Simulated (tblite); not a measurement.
# CH6GeS (Ge(SMe)H3) at GFN1-xTB

Aim: the energy difference between two shapes of CH6GeS (Ge(SMe)H3) at GFN1-xTB, from 2 runs. 

Program for the calculation: tblite 0.8.0.

20 further runs of the same task are left out: 20 set aside as unsound or not needed.

## (1) The structure to begin with

CH6GeS: 9 atoms, total charge 0, spin state singlet. As SMILES, `[H][Ge]([H])([H])[S]C`. The shape was relaxed beforehand at GFN1-xTB.

Bond lengths: Ge1–S2 2.172 Å, S2–C3 1.824 Å, C3–H4 1.087 Å, C3–H5 1.085 Å, C3–H6 1.087 Å, Ge1–H7 1.488 Å, Ge1–H8 1.480 Å, Ge1–H9 1.488 Å. Some angles: Ge1–S2–C3 104.5°, S2–Ge1–H7 112.8°, S2–Ge1–H8 105.5°, S2–Ge1–H9 112.9°, S2–C3–H4 111.7°, S2–C3–H5 106.0°, S2–C3–H6 111.7°, H7–Ge1–H8 109.3°, H7–Ge1–H9 106.9°, H8–Ge1–H9 109.3°.

## (2) The harmonic vibrations at GFN1-xTB

start.xyz

```xyz
9
Ge(SMe)H3
Ge    -0.384984     0.850039    -1.245830
S     -0.452509     0.737306     0.922290
C      0.373599    -0.838383     1.324184
H     -0.160992    -1.688936     0.908952
H      0.369834    -0.909458     2.407241
H      1.400841    -0.855881     0.968753
H      1.003017     0.854564    -1.780931
H     -1.048860     2.125109    -1.597506
H     -1.099946    -0.274359    -1.907162
```

xtb_job.py

```python
# GFN1-xTB harmonic vibrations
import json
import numpy as np
from tblite.interface import Calculator
from tblite.interface import symbols_to_numbers
from ase.data import atomic_masses

symbols = list(map(str, np.loadtxt("start.xyz", skiprows=2, usecols=0, dtype=str, ndmin=1)))
numbers = np.array(symbols_to_numbers(symbols))
positions = np.loadtxt("start.xyz", skiprows=2, usecols=(1, 2, 3), ndmin=2) / 0.5291772

calc = Calculator("GFN1-xTB", numbers, positions, charge=0, uhf=0)
calc.set("verbosity", 0)
calc.set("accuracy", 0.01)
res = calc.singlepoint()
h = 0.005  # bohr
n = positions.size
H, D = np.zeros((n, n)), np.zeros((n, 3))
for a in range(n):
    g, d = [], []
    for sign in (1, -1):
        x = positions.ravel().copy()
        x[a] += sign * h
        calc.update(x.reshape(-1, 3))
        y = calc.singlepoint()
        g.append(y.get('gradient').ravel())
        d.append(y.get('dipole'))
    H[a], D[a] = (g[0] - g[1]) / (2 * h), (d[0] - d[1]) / (2 * h)
mass = np.repeat(atomic_masses[numbers], 3)
H = (H + H.T) / 2 / np.sqrt(np.outer(mass, mass))
# project out translations and rotations
com = positions - atomic_masses[numbers] @ positions / atomic_masses[numbers].sum()
T = [np.tile(v, len(numbers)) for v in np.eye(3)] + [np.cross(com, v).ravel() for v in np.eye(3)]
U, sv, _ = np.linalg.svd((np.array(T) * np.sqrt(mass)).T)
Q = U[:, (sv > 1e-3 * sv.max()).sum():]
w, V = np.linalg.eigh(Q.T @ H @ Q)
freq = np.sign(w) * np.sqrt(np.abs(w)) * 5140.487
inten = (((Q @ V).T / np.sqrt(mass)) @ D) ** 2
inten = inten.sum(axis=1) * 974.88
print(f"E = {res.get('energy'):.8f} Eh, max gradient {np.abs(res.get('gradient')).max():.2e} Eh/bohr")
print("mode   frequency/cm^-1   IR/(km/mol)")
for i, (v, s) in enumerate(zip(freq, inten), 1):
    print(f"{i:4d} {v:14.2f} {s:14.3f}")
zpe = freq[freq > 0].sum() / 2 / 219474.63
print(f"imaginary modes: {(freq < -10).sum()}, zero-point energy {zpe:.6f} Eh = {zpe * 2625.4996:.4f} kJ/mol")
out = {k: np.asarray(res.get(k)).tolist() for k in ("energy", "gradient", "charges", "dipole", "orbital-energies", "orbital-occupations")}
out.update(symbols=symbols, positions=(positions * 0.529177210903).tolist(), frequencies=freq.tolist(), intensities=inten.tolist(), zpe=zpe)
json.dump(out, open("results.json", "w"))
```

The run is started by

```
$ python xtb_job.py
```

The program printed:

```text
E = -10.74449021 Eh, max gradient 2.84e-05 Eh/bohr
mode   frequency/cm^-1   IR/(km/mol)
   1          98.67          0.108
   2         119.75          0.082
   3         134.46          0.024
   4         442.76         48.055
   5         537.75         98.048
   6         543.09         94.637
   7         746.80          2.030
   8         786.63        387.535
   9         844.56        133.072
  10         875.94        140.677
  11         952.10          9.728
  12         956.67         14.010
  13        1326.05          0.936
  14        1448.41          9.583
  15        1450.37         10.186
  16        2174.78        526.350
  17        2197.80        275.135
  18        2251.63        282.654
  19        3046.50         26.201
  20        3080.83         11.945
  21        3111.31          8.772
imaginary modes: 0, zero-point energy 0.061800 Eh = 162.2547 kJ/mol
```

It took 1.1 s on 1 thread of Intel Xeon at 2.50GHz (Skylake/Cascade Lake), shared host.

## (3) The distorted shape: energy and forces at GFN1-xTB

job.py

```python
import json
import numpy as np
from tblite.interface import Calculator

symbols = ["Ge", "S", "C", "H", "H", "H", "H", "H", "H"]
numbers = np.array([32, 16, 6, 1, 1, 1, 1, 1, 1])
positions = np.array([  # bohr
    [-1.658269, 1.592368, -1.871555],
    [-1.796124, 1.497202, 2.277245],
    [-0.273024, -1.558542, 2.800774],
    [-1.387754, -3.053750, 1.942177],
    [-0.196547, -1.823463, 4.831795],
    [2.578947, -1.532606, 1.639356],
    [1.027656, 1.578989, -2.805400],
    [-2.964088, 3.931074, -2.753376],
    [-2.936083, -0.700436, -2.963911],
])

tb = Calculator("GFN1-xTB", numbers, positions, charge=0, uhf=0)
tb.set("verbosity", 0)
tb.set("accuracy", 0.1)
tb.add("spin-polarization", 1.0)
res = tb.singlepoint()

print(f"Energy: {res.get('energy') * 27.211386:.8f} eV")
eps = np.atleast_2d(res.get("orbital-energies")) * 27.211386
occ = np.atleast_2d(res.get("orbital-occupations"))
filled = occ.sum(axis=0) if eps.shape[0] == 1 else occ[0]
homo = np.nonzero(filled > 0.5)[0].max()
print("  MO   occupation   energy/eV")
for i in range(max(0, homo - 4), min(eps.shape[1], homo + 5)):
    print(f"{i + 1:4d} {filled[i]:10.4f} {eps[0, i]:12.4f}")
mu = res.get("dipole") * 2.541746
print(f"Dipole moment: {np.linalg.norm(mu):.4f} D, components " + " ".join(f"{c:.4f}" for c in mu))
q = res.get("charges")
g = res.get("gradient")
print("atom     charge      dE/dx        dE/dy        dE/dz   (Eh/bohr)")
for i, s in enumerate(symbols):
    print(f"{s:<2}{i + 1:<3} {q[i]:9.4f} {g[i, 0]:12.7f} {g[i, 1]:12.7f} {g[i, 2]:12.7f}")
print(f"gradient norm {np.linalg.norm(g):.6f} Eh/bohr")
out = {k: np.asarray(res.get(k)).tolist() for k in ("energy", "gradient", "charges", "dipole", "orbital-energies", "orbital-occupations")}
out.update(symbols=symbols, positions=(positions * 0.529177210903).tolist())
json.dump(out, open("results.json", "w"))
```

The run is started by

```
$ python job.py
```

The program printed:

```text
Energy: -290.41400393 eV
  MO   occupation   energy/eV
   6     1.0000     -13.8455
   7     1.0000     -12.8844
   8     1.0000     -12.8419
   9     1.0000     -12.3664
  10     1.0000     -11.6479
  11     0.0000      -7.4188
  12     0.0000      -6.0473
  13     0.0000      -5.8077
  14     0.0000      -5.2766
Dipole moment: 1.2918 D, components 0.1383 -1.1768 0.5145
atom     charge      dE/dx        dE/dy        dE/dz   (Eh/bohr)
Ge1      0.1258   -0.0013457    0.0019898   -0.0012978
S 2     -0.0988   -0.0055739    0.0087777    0.0060810
C 3      0.0262   -0.0526871   -0.0162850    0.0264581
H 4      0.0411   -0.0105185    0.0009313    0.0032316
H 5      0.0418   -0.0087168    0.0003379    0.0035153
H 6      0.0068    0.0778449    0.0056704   -0.0319727
H 7     -0.0498    0.0059582    0.0000510   -0.0023314
H 8     -0.0408   -0.0022263    0.0040749   -0.0019328
H 9     -0.0522   -0.0027348   -0.0055479   -0.0017513
gradient norm 0.106423 Eh/bohr
```

Run time: 0.35 s. Hardware: 1 thread of Intel Xeon at 2.50GHz (Skylake/Cascade Lake), shared host.

## (4) What came out

At GFN1-xTB:

| quantity | value |
| --- | --- |
| first shape: total energy | -10.74449 Eh |
| first shape: dipole moment | 1.81 D |
| first shape: HOMO energy | -11.70 eV |
| first shape: LUMO energy | -6.30 eV |
| first shape: HOMO–LUMO gap | 5.40 eV |
| first shape: largest force on an atom | 0.002 eV/Å |
| first shape: lowest harmonic wavenumber | 99 cm⁻¹ |
| first shape: highest harmonic wavenumber | 3111 cm⁻¹ |
| first shape: zero-point energy | 162.3 kJ/mol |
| distorted shape: total energy | -10.67252 Eh |
| distorted shape: dipole moment | 1.29 D |
| distorted shape: HOMO energy | -11.65 eV |
| distorted shape: LUMO energy | -7.42 eV |
| distorted shape: HOMO–LUMO gap | 4.23 eV |
| distorted shape: largest force on an atom | 4.337 eV/Å |
| energy change with the atoms displaced | 1.958 eV |

**Reading.** With the atoms displaced the energy rises by 1.96 eV (45 kcal/mol). All 21 modes (first shape) are real, so the shape is a minimum at this level. Mulliken charges (first shape) run from -0.10 on S2 to +0.12 on Ge1. Mulliken charges (distorted shape) run from -0.10 on S2 to +0.13 on Ge1.
